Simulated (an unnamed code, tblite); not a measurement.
# Ti(NH2)(OiPr)3 (C9H23NO3Ti): one state, many levels

An exercise on one series of results from a longer session: the logs are not shown, and one member is left open.

Method: as each input shows; program: unnamed code, Gaussian basis.

Plan: GFN1-xTB, GFN2-xTB, PBE-D4/def2-TZVP, r2SCAN-D4/def2-TZVP, r2SCAN0-D4/def2-TZVP, LC-ωPBE/def2-TZVP, revPBE-D4/def2-TZVP, PBE-D4/def2-SVP, PBE0-D4/def2-SVP, HF/6-31G, B3LYP-D4/6-31G, CCSD(T)/def2-SVP, MP2/def2-TZVP, RPA/def2-TZVP.

**The structure**

The singlet was relaxed beforehand with r2SCAN-D4/def2-SVP.

37 atoms, charge 0, spin multiplicity 1.

Bond lengths: Ti1–N2 1.889 Å, Ti1–O5 1.796 Å, Ti1–O16 1.799 Å, Ti1–O27 1.798 Å, N2–H3 1.018 Å, N2–H4 1.019 Å, O5–C6 1.409 Å, C6–C7 1.524 Å, C6–C8 1.524 Å, C6–H9 1.109 Å, C7–H10 1.102 Å, C7–H11 1.102 Å, C7–H12 1.101 Å, C8–H13 1.101 Å, C8–H14 1.103 Å, C8–H15 1.102 Å, O16–C17 1.410 Å, C17–C18 1.523 Å and more. Angles: N2–Ti1–O5 108.5°, N2–Ti1–O16 110.7°, N2–Ti1–O27 109.0°, O5–Ti1–O16 107.8°, O5–Ti1–O27 114.7°, O16–Ti1–O27 106.1°, Ti1–N2–H3 125.5°, Ti1–N2–H4 124.5°, H3–N2–H4 109.8°, Ti1–O5–C6 144.4°, O5–C6–C7 109.8°, O5–C6–C8 109.9°, O5–C6–H9 107.0°, C7–C6–C8 112.4°, C7–C6–H9 109.0°, C8–C6–H9 108.7°, C6–C7–H10 109.5°, C6–C7–H11 111.3° and more.

Formally the metal is d0. No spin-orbit coupling is included.

PBE0-D4/def2-TZVP was run before; its log isn't repeated, and its numbers join the tables.

Set-up of the first run:

Tight binding, by tblite at 300 K electronic temperature and without a spin-polarisation term:

```python
tblite.interface.Calculator('GFN1-xTB', numbers, positions, charge=0, uhf=0).singlepoint()
```

Tight binding, by tblite at 300 K electronic temperature and without a spin-polarisation term:

```python
tblite.interface.Calculator('GFN2-xTB', numbers, positions, charge=0, uhf=0).singlepoint()
```

start.molden holds the orbitals of an earlier run on this state, given as this run's starting guess.

Contents of in.yaml:

```yaml
crystal:
  periodic: [false, false, false]
  atoms:
    - {symbol: Ti, position_ang: [0.503111, -0.615205, 1.129834]}
    - {symbol: N, position_ang: [1.052890, -0.152903, 2.877391]}
    - {symbol: H, position_ang: [0.480908, -0.226914, 3.716749]}
    - {symbol: H, position_ang: [1.999151, 0.128122, 3.128878]}
    - {symbol: O, position_ang: [1.947421, -1.133587, 0.196532]}
    - {symbol: C, position_ang: [2.563729, -1.106538, -1.070265]}
    - {symbol: C, position_ang: [2.973116, 0.320429, -1.413401]}
    - {symbol: C, position_ang: [1.630046, -1.708441, -2.113581]}
    - {symbol: H, position_ang: [3.474548, -1.736292, -1.001390]}
    - {symbol: H, position_ang: [2.075484, 0.958106, -1.465816]}
    - {symbol: H, position_ang: [3.496155, 0.364847, -2.382018]}
    - {symbol: H, position_ang: [3.640560, 0.725896, -0.637213]}
    - {symbol: H, position_ang: [1.328107, -2.724445, -1.816433]}
    - {symbol: H, position_ang: [0.721872, -1.088829, -2.205723]}
    - {symbol: H, position_ang: [2.116443, -1.762080, -3.100702]}
    - {symbol: O, position_ang: [-0.213812, 0.805964, 0.290926]}
    - {symbol: C, position_ang: [-0.568489, 2.169946, 0.330276]}
    - {symbol: C, position_ang: [-0.825348, 2.654463, -1.090698]}
    - {symbol: C, position_ang: [0.512927, 2.972405, 1.042629]}
    - {symbol: H, position_ang: [-1.513455, 2.259244, 0.908470]}
    - {symbol: H, position_ang: [0.097879, 2.583346, -1.689515]}
    - {symbol: H, position_ang: [-1.162983, 3.703110, -1.094860]}
    - {symbol: H, position_ang: [-1.597624, 2.036670, -1.574738]}
    - {symbol: H, position_ang: [0.700257, 2.542785, 2.039134]}
    - {symbol: H, position_ang: [1.453906, 2.933686, 0.467558]}
    - {symbol: H, position_ang: [0.216534, 4.027468, 1.155924]}
    - {symbol: O, position_ang: [-0.805537, -1.843519, 1.234720]}
    - {symbol: C, position_ang: [-2.126490, -2.095628, 0.811178]}
    - {symbol: C, position_ang: [-2.189690, -2.109284, -0.711603]}
    - {symbol: C, position_ang: [-3.069590, -1.063445, 1.418600]}
    - {symbol: H, position_ang: [-2.402594, -3.101300, 1.190448]}
    - {symbol: H, position_ang: [-1.912487, -1.115300, -1.101765]}
    - {symbol: H, position_ang: [-3.203001, -2.356237, -1.066501]}
    - {symbol: H, position_ang: [-1.486441, -2.851774, -1.119241]}
    - {symbol: H, position_ang: [-2.988298, -1.067797, 2.516852]}
    - {symbol: H, position_ang: [-2.802076, -0.057921, 1.052845]}
    - {symbol: H, position_ang: [-4.117127, -1.269058, 1.146540]}
basis:
  gaussian: {orbitals: def2-TZVP, fitting: {mean_field: def2-universal-jkfit}, initial_orbitals: start.molden}
hamiltonian: {xc: pbe, dispersion: d4}
scf: {omitted_lower_state_checks: [starts]}
output: {orbitals: {seedname: orbitals}}
```

The run is started by

```console
$ dft run in.yaml --threads 2 --pin off --events-out ev --progress --plain --max-ram 22528MiB --backend cuda --devices 0, --max-vram 18GiB
```

Among the steps run: PBE-D4/def2-TZVP; r2SCAN-D4/def2-TZVP; r2SCAN0-D4/def2-TZVP; LC-ωPBE/def2-TZVP; revPBE-D4/def2-TZVP; PBE-D4/def2-SVP; PBE0-D4/def2-SVP; HF/6-31G; B3LYP-D4/6-31G; CCSD(T)/def2-SVP; MP2/def2-TZVP; RPA/def2-TZVP.

One of the session's tables, all rows but one given; the rest of the session is left out.

It belongs to the step «Binding energy». 

| method | binding an atom (eV) |
| --- | --- |
| HF/6-31G | 2.882 |
| HF/def2-SVP | 3.067 |
| HF/def2-TZVP | 3.016 |
| PBE-D4/def2-SVP | 4.356 |
| B3LYP-D4/6-31G | 4.138 |
| PBE0-D4/def2-SVP | ? |
| PBE0-D4/def2-TZVP | 4.207 |
| r2SCAN0-D4/def2-TZVP | 4.138 |
| LC-ωPBE/def2-TZVP | 4.175 |
| MP2/def2-SVP | 4.069 |
| MP2/def2-TZVP | 4.117 |
| CCSD/def2-SVP | 3.973 |
| CCSD(T)/def2-SVP | 4.028 |

**Question.** Estimate the row for PBE0-D4/def2-SVP.

As computed: binding an atom (eV): 4.254. In the column «binding an atom (eV)» it lies between PBE0-D4/def2-TZVP (4.207) and PBE-D4/def2-SVP (4.356).

To keep in mind: Free atoms were run apart at each level; binding is atoms less cluster, divided by the number of atoms, without zero-point or spin-orbit terms.

Run times (inputs of 37 atoms): wall time on 2 threads of AMD EPYC 7R13, plus one NVIDIA H100 GPU. For example: revPBE-D4/def2-TZVP single point in the unnamed code, 3.5 s on one NVIDIA H100 GPU, with 2 threads; B3LYP-D4/6-31G single point in the unnamed code, 4.4 s on one NVIDIA H100 GPU, with 2 threads; PBE0-D4/def2-TZVP single point in the unnamed code, 5.5 s on one NVIDIA H100 GPU, with 2 threads; r2SCAN0-D4/def2-TZVP single point in the unnamed code, 8 s on one NVIDIA H100 GPU, with 2 threads; CCSD(T)/def2-SVP single point in the unnamed code, 42 s on one NVIDIA H100 GPU, with 2 threads. Each time covers all that its run computed. The hosts and some GPUs were shared, so the times are rough. The unnamed code was a development build.
